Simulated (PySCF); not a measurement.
# B2H6OSSi: core binding energies at several levels of theory, part 3 of 4

PySCF 2.14.0. Atoms count from 0. Earlier steps stand in the parts before.

**7. Core-electron binding energies: HF, X2C**

Job settings and geometry (Å):

```
{"job": {"kind": "xps", "xc": "HF"}, "charge": 0, "multiplicity": 1}
B      1.776020     0.802555     0.307834
O      1.111869    -0.163121    -0.336243
B      0.468868    -1.137989    -0.989719
S     -1.321587    -1.390829    -0.868902
Si    -1.884457     0.185333     0.496729
H      2.197058     0.570191     1.417509
H      1.921610     1.870424    -0.241411
H      1.083136    -1.896260    -1.698583
H     -1.203315     0.018348     1.813368
H     -3.358441     0.062976     0.668472
H     -1.547422     1.525248    -0.066101
```

Method: delta-SCF UKS HF, pcX-2 on the ionised atom, pcseg-1 elsewhere, spin-free X2C.

The program printed:

```text
ground state, core basis on atom 0 (B), 139 functions
  cycle   1  E = -815.73753507  |g| = 5.14e-01
  cycle   2  E = -815.81273646  |g| = 2.39e-01
  cycle   3  E = -815.82480175  |g| = 6.91e-02
  cycle   4  E = -815.82632735  |g| = 1.64e-02
  cycle   5  E = -815.82643825  |g| = 3.50e-03
  cycle   6  E = -815.82644723  |g| = 1.11e-03
  cycle   7  E = -815.82644828  |g| = 3.12e-04
  E(ground) = -815.82644828 Eh
hole in B 1s of atom 0
  cycle   1  E = -808.16907041  |g| = 1.14e+00
  cycle   2  E = -808.44551198  |g| = 4.75e-01
  cycle   3  E = -808.54239108  |g| = 1.49e-01
  cycle   4  E = -808.55236756  |g| = 4.35e-02
  cycle   5  E = -808.55354690  |g| = 1.67e-02
  cycle   6  E = -808.55407094  |g| = 1.14e-02
  cycle   7  E = -808.55448540  |g| = 8.59e-03
  cycle   8  E = -808.55488918  |g| = 6.84e-03
  cycle   9  E = -808.55528739  |g| = 5.99e-03
  cycle  10  E = -808.55554574  |g| = 6.87e-03
  cycle  11  E = -808.55570892  |g| = 3.32e-03
  cycle  12  E = -808.55578891  |g| = 1.87e-03
  cycle  13  E = -808.55588857  |g| = 3.99e-03
  cycle  14  E = -808.55580476  |g| = 7.35e-04
  cycle  15  E = -808.55580478  |g| = 3.94e-04
  E(ion) = -808.55580478 Eh   <S^2> = 0.9096   hole on atom = 1.000   binding energy = 197.844 eV
ground state, core basis on atom 1 (O), 139 functions
  cycle   1  E = -815.86335749  |g| = 3.65e-02
  cycle   2  E = -815.86348441  |g| = 7.85e-03
  cycle   3  E = -815.86349401  |g| = 4.95e-03
  cycle   4  E = -815.86349795  |g| = 4.40e-04
  E(ground) = -815.86349795 Eh
hole in O 1s of atom 1
  cycle   1  E = -795.24954662  |g| = 2.21e+00
  cycle   2  E = -795.79054534  |g| = 1.14e+00
  cycle   3  E = -796.06590810  |g| = 9.88e-02
  cycle   4  E = -796.06897684  |g| = 2.04e-02
  cycle   5  E = -796.06928710  |g| = 1.03e-02
  cycle   6  E = -796.06938364  |g| = 3.23e-03
  cycle   7  E = -796.06939444  |g| = 8.69e-04
  cycle   8  E = -796.06939527  |g| = 2.36e-04
  E(ion) = -796.06939527 Eh   <S^2> = 0.7661   hole on atom = 1.000   binding energy = 538.625 eV
ground state, core basis on atom 2 (B), 139 functions
  cycle   1  E = -815.82843529  |g| = 5.00e-02
  cycle   2  E = -815.82872053  |g| = 3.06e-02
  cycle   3  E = -815.82888052  |g| = 3.22e-03
  cycle   4  E = -815.82888367  |g| = 6.97e-04
  cycle   5  E = -815.82888390  |g| = 2.48e-04
  E(ground) = -815.82888390 Eh
hole in B 1s of atom 2
  cycle   1  E = -808.14915156  |g| = 1.15e+00
  cycle   2  E = -808.35773728  |g| = 6.46e-01
  cycle   3  E = -808.54129044  |g| = 1.63e-01
  cycle   4  E = -808.55550965  |g| = 2.44e-02
  cycle   5  E = -808.55814982  |g| = 2.68e-02
  cycle   6  E = -808.56582364  |g| = 7.25e-02
  cycle   7  E = -808.55823767  |g| = 3.32e-02
  cycle   8  E = -808.55722376  |g| = 3.53e-02
  cycle   9  E = -808.55809427  |g| = 3.76e-02
  cycle  10  E = -808.55710897  |g| = 3.07e-02
  cycle  11  E = -808.55720964  |g| = 1.44e-02
  cycle  12  E = -808.56307019  |g| = 4.10e-02
  cycle  13  E = -808.55820589  |g| = 1.63e-02
  cycle  14  E = -808.55782072  |g| = 1.30e-02
  cycle  15  E = -808.55762000  |g| = 1.20e-02
  cycle  16  E = -808.55762164  |g| = 1.21e-02
  cycle  17  E = -808.55747446  |g| = 1.16e-02
  cycle  18  E = -808.55739325  |g| = 1.27e-02
  cycle  19  E = -808.55736959  |g| = 1.06e-02
  cycle  20  E = -808.55729904  |g| = 6.87e-03
  cycle  21  E = -808.55738907  |g| = 1.27e-02
  cycle  22  E = -808.55727973  |g| = 4.36e-03
  cycle  23  E = -808.55726338  |g| = 6.61e-04
  cycle  24  E = -808.55726338  |g| = 7.37e-04
  cycle  25  E = -808.55726389  |g| = 5.73e-04
  cycle  26  E = -808.55726498  |g| = 2.64e-04
  E(ion) = -808.55726498 Eh   <S^2> = 0.8266   hole on atom = 1.000   binding energy = 197.871 eV
ground state, core basis on atom 3 (S), 150 functions
  cycle   1  E = -815.96624821  |g| = 9.79e-02
  cycle   2  E = -815.96644268  |g| = 8.48e-03
  cycle   3  E = -815.96645303  |g| = 3.17e-03
  cycle   4  E = -815.96645518  |g| = 1.12e-03
  cycle   5  E = -815.96645567  |g| = 3.83e-04
  E(ground) = -815.96645567 Eh
hole in S 1s of atom 3
  cycle   1  E = -723.73496625  |g| = 5.05e+00
  cycle   2  E = -724.77983561  |g| = 1.14e+00
  cycle   3  E = -724.91645178  |g| = 1.25e-01
  cycle   4  E = -724.92042356  |g| = 2.99e-02
  cycle   5  E = -724.92074722  |g| = 8.43e-03
  cycle   6  E = -724.92078332  |g| = 2.48e-03
  cycle   7  E = -724.92079144  |g| = 1.02e-03
  cycle   8  E = -724.92079349  |g| = 4.17e-04
  E(ion) = -724.92079349 Eh   <S^2> = 0.7535   hole on atom = 1.000   binding energy = 2477.479 eV
hole in S 2p of atom 3
  cycle   1  E = -809.33808562  |g| = 1.49e+00
  cycle   2  E = -809.70866367  |g| = 5.41e-01
  cycle   3  E = -809.76562921  |g| = 3.54e-02
  cycle   4  E = -809.76625279  |g| = 2.01e-02
  cycle   5  E = -809.76645421  |g| = 6.88e-03
  cycle   6  E = -809.76652236  |g| = 3.08e-03
  cycle   7  E = -809.76654292  |g| = 1.15e-03
  cycle   8  E = -809.76654602  |g| = 4.27e-04
  E(ion) = -809.76654602 Eh   <S^2> = 0.7610   hole on atom = 1.001   binding energy = 168.708 eV
  2p3/2 = 168.299 eV   2p1/2 = 169.483 eV
ground state, core basis on atom 4 (Si), 150 functions
  cycle   1  E = -815.89765464  |g| = 7.25e-02
  cycle   2  E = -815.89784064  |g| = 7.30e-03
  cycle   3  E = -815.89785298  |g| = 2.19e-03
  cycle   4  E = -815.89785478  |g| = 7.69e-04
  cycle   5  E = -815.89785514  |g| = 2.89e-04
  E(ground) = -815.89785514 Eh
hole in Si 1s of atom 4
  cycle   1  E = -746.92425499  |g| = 4.32e+00
  cycle   2  E = -747.85880593  |g| = 1.03e+00
  cycle   3  E = -747.97456818  |g| = 1.07e-01
  cycle   4  E = -747.97921651  |g| = 2.85e-02
  cycle   5  E = -747.97972435  |g| = 6.62e-03
  cycle   6  E = -747.97978946  |g| = 3.73e-03
  cycle   7  E = -747.97980996  |g| = 2.05e-03
  cycle   8  E = -747.97982209  |g| = 9.81e-04
  cycle   9  E = -747.97982543  |g| = 4.90e-04
  E(ion) = -747.97982543 Eh   <S^2> = 0.7555   hole on atom = 1.000   binding energy = 1848.144 eV
hole in Si 2p of atom 4
  cycle   1  E = -811.63752469  |g| = 1.20e+00
  cycle   2  E = -811.91958688  |g| = 4.20e-01
  cycle   3  E = -811.96026643  |g| = 4.14e-02
  cycle   4  E = -811.96143165  |g| = 1.69e-02
  cycle   5  E = -811.96172332  |g| = 7.49e-03
  cycle   6  E = -811.96184947  |g| = 4.71e-03
  cycle   7  E = -811.96190427  |g| = 2.54e-03
  cycle   8  E = -811.96192814  |g| = 1.09e-03
  cycle   9  E = -811.96193258  |g| = 4.35e-04
  E(ion) = -811.96193258 Eh   <S^2> = 0.7670   hole on atom = 1.002   binding energy = 107.102 eV
  2p3/2 = 106.893 eV   2p1/2 = 107.487 eV
```

Wall time 26 s (1 thread of Arm Neoverse V2, shared host); peak memory 0.57 GiB.

Binding energies by hole, beside the orbital energy of the ground state; the difference holds orbital relaxation and, for a density functional, its self-interaction error:

| hole | stands for | environment | ΔSCF (eV; 2p as the shell's mean) | −ε (eV) | ⟨S²⟩ |
| --- | --- | --- | --- | --- | --- |
| B1s on B0 | B0 | boron bonded to O, 2 H | 197.84 (doubtful) | 208.4 | 0.910 |
| O1s on O1 | O1 | oxygen bonded to 2 B | 538.62 | 560.9 | 0.766 |
| B1s on B2 | B2 | boron bonded to O, S, H | 197.87 | 209.0 | 0.827 |
| S1s on S3 | S3 | sulfur bonded to B, Si | 2477.48 | 2509.7 | 0.753 |
| S2p on S3 | S3 | sulfur bonded to B, Si | 168.69 | 180.4 | 0.761 |
| Si1s on Si4 | Si4 | silicon bonded to S, 3 H | 1848.14 | 1876.9 | 0.755 |
| Si2p on Si4 | Si4 | silicon bonded to S, 3 H | 107.09 | 115.9 | 0.767 |

Doubtful: the ion did not converge, its hole moved, or its ⟨S²⟩ is well above 0.75.

With the spin-orbit splitting: S3 2p3/2 168.30, 2p1/2 169.48 eV; Si4 2p3/2 106.89, 2p1/2 107.49 eV. The table gives each 2p level as the mean over the whole 2p shell (two parts 2p3/2, one part 2p1/2), which differs a little from the single hole in the log.

**8. X-ray photoelectron lines: SCAN, X2C**

The job, as its differences from that of step 7:

```diff
@@ -1,2 +1,2 @@
-{"job": {"kind": "xps", "xc": "HF"}, "charge": 0, "multiplicity": 1}
+{"job": {"kind": "xps", "basis": "pcX-1"}, "charge": 0, "multiplicity": 1}
 B      1.776020     0.802555     0.307834
```

With the program's defaults for keys left out, this is: delta-SCF UKS SCAN, pcX-1 on the ionised atom, pcseg-1 elsewhere, spin-free X2C.

The program printed:

```text
ground state, core basis on atom 0 (B), 118 functions
  cycle   1  E = -817.75004892  |g| = 5.62e-01
  cycle   2  E = -817.54445889  |g| = 1.16e+00
  cycle   3  E = -817.80974999  |g| = 1.40e-01
  cycle   4  E = -817.81382959  |g| = 5.65e-02
  cycle   5  E = -817.81487903  |g| = 1.08e-02
  cycle   6  E = -817.81491577  |g| = 3.98e-03
  cycle   7  E = -817.81492049  |g| = 9.51e-04
  cycle   8  E = -817.81492053  |g| = 4.90e-04
  E(ground) = -817.86623738 Eh
hole in B 1s of atom 0
  cycle   1  E = -810.16099654  |g| = 1.15e+00
  cycle   2  E = -808.34229383  |g| = 1.85e+00
  cycle   3  E = -810.26299806  |g| = 6.65e-01
  cycle   4  E = -810.51942343  |g| = 3.05e-01
  cycle   5  E = -810.52776905  |g| = 2.81e-01
  cycle   6  E = -810.56335774  |g| = 4.49e-02
  cycle   7  E = -810.56473948  |g| = 1.78e-02
  cycle   8  E = -810.56505620  |g| = 1.21e-02
  cycle   9  E = -810.56522399  |g| = 8.12e-03
  cycle  10  E = -810.56530722  |g| = 4.21e-03
  cycle  11  E = -810.56534271  |g| = 1.65e-03
  cycle  12  E = -810.56534831  |g| = 5.13e-04
  cycle  13  E = -810.56534809  |g| = 2.17e-04
  E(ion) = -810.61676924 Eh   <S^2> = 0.8836   hole on atom = 1.000   binding energy = 197.268 eV
ground state, core basis on atom 1 (O), 118 functions
  cycle   1  E = -817.81905454  |g| = 3.35e-02
  cycle   2  E = -817.81862077  |g| = 5.65e-02
  cycle   3  E = -817.81917141  |g| = 7.68e-03
  cycle   4  E = -817.81918088  |g| = 2.62e-03
  cycle   5  E = -817.81918447  |g| = 2.54e-04
  E(ground) = -817.86575524 Eh
hole in O 1s of atom 1
  cycle   1  E = -797.16459850  |g| = 2.23e+00
  cycle   2  E = -796.36413343  |g| = 2.29e+00
  cycle   3  E = -797.76055862  |g| = 6.03e-01
  cycle   4  E = -797.76287734  |g| = 5.64e-01
  cycle   5  E = -797.98421549  |g| = 6.19e-02
  cycle   6  E = -797.98632900  |g| = 1.58e-02
  cycle   7  E = -797.98648733  |g| = 6.63e-03
  cycle   8  E = -797.98652018  |g| = 1.76e-03
  cycle   9  E = -797.98652152  |g| = 4.94e-04
  E(ion) = -798.03466455 Eh   <S^2> = 0.7610   hole on atom = 1.000   binding energy = 539.631 eV
ground state, core basis on atom 2 (B), 118 functions
  cycle   1  E = -817.81428025  |g| = 4.37e-02
  cycle   2  E = -817.81354206  |g| = 7.37e-02
  cycle   3  E = -817.81457254  |g| = 8.99e-03
  cycle   4  E = -817.81458130  |g| = 5.65e-03
  cycle   5  E = -817.81459258  |g| = 6.22e-04
  cycle   6  E = -817.81459081  |g| = 1.33e-04
  E(ground) = -817.86608371 Eh
hole in B 1s of atom 2
  cycle   1  E = -810.14284790  |g| = 1.17e+00
  cycle   2  E = -808.55898512  |g| = 1.93e+00
  cycle   3  E = -810.42971597  |g| = 4.53e-01
  cycle   4  E = -810.47808371  |g| = 3.90e-01
  cycle   5  E = -810.53225095  |g| = 2.23e-01
  cycle   6  E = -810.56319240  |g| = 2.40e-02
  cycle   7  E = -810.56363141  |g| = 1.18e-02
  cycle   8  E = -810.56374911  |g| = 7.58e-03
  cycle   9  E = -810.56380726  |g| = 5.02e-03
  cycle  10  E = -810.56383170  |g| = 1.45e-03
  cycle  11  E = -810.56383460  |g| = 6.09e-04
  cycle  12  E = -810.56383495  |g| = 1.43e-04
  E(ion) = -810.61655287 Eh   <S^2> = 0.8222   hole on atom = 1.000   binding energy = 197.270 eV
ground state, core basis on atom 3 (S), 130 functions
  cycle   1  E = -817.96097464  |g| = 2.60e-01
  cycle   2  E = -817.96085828  |g| = 3.79e-02
  cycle   3  E = -817.96025575  |g| = 6.07e-02
  cycle   4  E = -817.96129126  |g| = 8.77e-03
  cycle   5  E = -817.96130018  |g| = 6.16e-03
  cycle   6  E = -817.96130774  |g| = 3.64e-04
  E(ground) = -817.99605221 Eh
hole in S 1s of atom 3
  cycle   1  E = -725.72371669  |g| = 5.08e+00
  cycle   2  E = -726.02841599  |g| = 2.15e+00
  cycle   3  E = -726.38588272  |g| = 1.03e+00
  cycle   4  E = -726.86144715  |g| = 4.39e-01
  cycle   5  E = -726.92392354  |g| = 2.46e-01
  cycle   6  E = -726.94771182  |g| = 3.60e-02
  cycle   7  E = -726.94806061  |g| = 1.57e-02
  cycle   8  E = -726.94819931  |g| = 4.88e-03
  cycle   9  E = -726.94821210  |g| = 1.53e-03
  cycle  10  E = -726.94821257  |g| = 2.17e-04
  E(ion) = -726.97487971 Eh   <S^2> = 0.7512   hole on atom = 1.000   binding energy = 2476.812 eV
hole in S 2p of atom 3
  cycle   1  E = -811.27340838  |g| = 1.51e+00
  cycle   2  E = -811.16899172  |g| = 1.27e+00
  cycle   3  E = -811.64955408  |g| = 3.76e-01
  cycle   4  E = -811.70487527  |g| = 2.11e-01
  cycle   5  E = -811.71985781  |g| = 6.37e-02
  cycle   6  E = -811.72182359  |g| = 1.12e-02
  cycle   7  E = -811.72188877  |g| = 5.07e-03
  cycle   8  E = -811.72190333  |g| = 1.37e-03
  cycle   9  E = -811.72190426  |g| = 6.78e-04
  cycle  10  E = -811.72190394  |g| = 1.19e-04
  E(ion) = -811.76329315 Eh   <S^2> = 0.7541   hole on atom = 1.001   binding energy = 169.602 eV
  2p3/2 = 169.088 eV   2p1/2 = 170.312 eV
ground state, core basis on atom 4 (Si), 130 functions
  cycle   1  E = -817.91142197  |g| = 1.84e-01
  cycle   2  E = -817.91088667  |g| = 6.01e-02
  cycle   3  E = -817.91023549  |g| = 7.22e-02
  cycle   4  E = -817.91187793  |g| = 1.42e-02
  cycle   5  E = -817.91190766  |g| = 5.88e-03
  cycle   6  E = -817.91191382  |g| = 3.69e-04
  E(ground) = -817.91973953 Eh
hole in Si 1s of atom 4
  cycle   1  E = -748.95439656  |g| = 4.35e+00
  cycle   2  E = -748.91635779  |g| = 2.15e+00
  cycle   3  E = -749.47720856  |g| = 8.62e-01
  cycle   4  E = -749.91910962  |g| = 3.61e-01
  cycle   5  E = -750.00628540  |g| = 1.12e-01
  cycle   6  E = -750.01295618  |g| = 5.92e-02
  cycle   7  E = -750.01443995  |g| = 2.57e-02
  cycle   8  E = -750.01471139  |g| = 5.19e-03
  cycle   9  E = -750.01472659  |g| = 1.30e-03
  cycle  10  E = -750.01472855  |g| = 5.34e-04
  cycle  11  E = -750.01472882  |g| = 3.01e-04
  E(ion) = -750.03237032 Eh   <S^2> = 0.7526   hole on atom = 1.000   binding energy = 1847.309 eV
hole in Si 2p of atom 4
  cycle   1  E = -813.61010858  |g| = 1.23e+00
  cycle   2  E = -813.35079590  |g| = 1.16e+00
  cycle   3  E = -813.84270030  |g| = 3.49e-01
  cycle   4  E = -813.92640893  |g| = 1.16e-01
  cycle   5  E = -813.93472922  |g| = 4.60e-02
  cycle   6  E = -813.93590004  |g| = 1.87e-02
  cycle   7  E = -813.93602972  |g| = 5.74e-03
  cycle   8  E = -813.93604419  |g| = 1.34e-03
  cycle   9  E = -813.93604585  |g| = 3.94e-04
  E(ion) = -813.95650382 Eh   <S^2> = 0.7528   hole on atom = 1.002   binding energy = 107.845 eV
  2p3/2 = 107.597 eV   2p1/2 = 108.219 eV
```

Wall time 26 s (1 thread of Arm Neoverse V2, shared host); peak memory 0.57 GiB.

The holes in one table. −ε is the ground-state orbital energy:

| hole | stands for | environment | ΔSCF (eV; 2p as the shell's mean) | −ε (eV) | ⟨S²⟩ |
| --- | --- | --- | --- | --- | --- |
| B1s on B0 | B0 | boron bonded to O, 2 H | 197.27 (doubtful) | 181.3 | 0.884 |
| O1s on O1 | O1 | oxygen bonded to 2 B | 539.63 | 518.0 | 0.761 |
| B1s on B2 | B2 | boron bonded to O, S, H | 197.27 | 181.8 | 0.822 |
| S1s on S3 | S3 | sulfur bonded to B, Si | 2476.81 | 2414.9 | 0.751 |
| S2p on S3 | S3 | sulfur bonded to B, Si | 169.50 | 158.1 | 0.754 |
| Si1s on Si4 | Si4 | silicon bonded to S, 3 H | 1847.31 | 1794.2 | 0.753 |
| Si2p on Si4 | Si4 | silicon bonded to S, 3 H | 107.80 | 97.1 | 0.753 |

Doubtful: the ion did not converge, its hole moved, or its ⟨S²⟩ is well above 0.75.

With the spin-orbit splitting: S3 2p3/2 169.09, 2p1/2 170.31 eV; Si4 2p3/2 107.60, 2p1/2 108.22 eV. The table gives each 2p level as the mean over the whole 2p shell (two parts 2p3/2, one part 2p1/2), which differs a little from the single hole in the log.

[end of part 3 of 4]
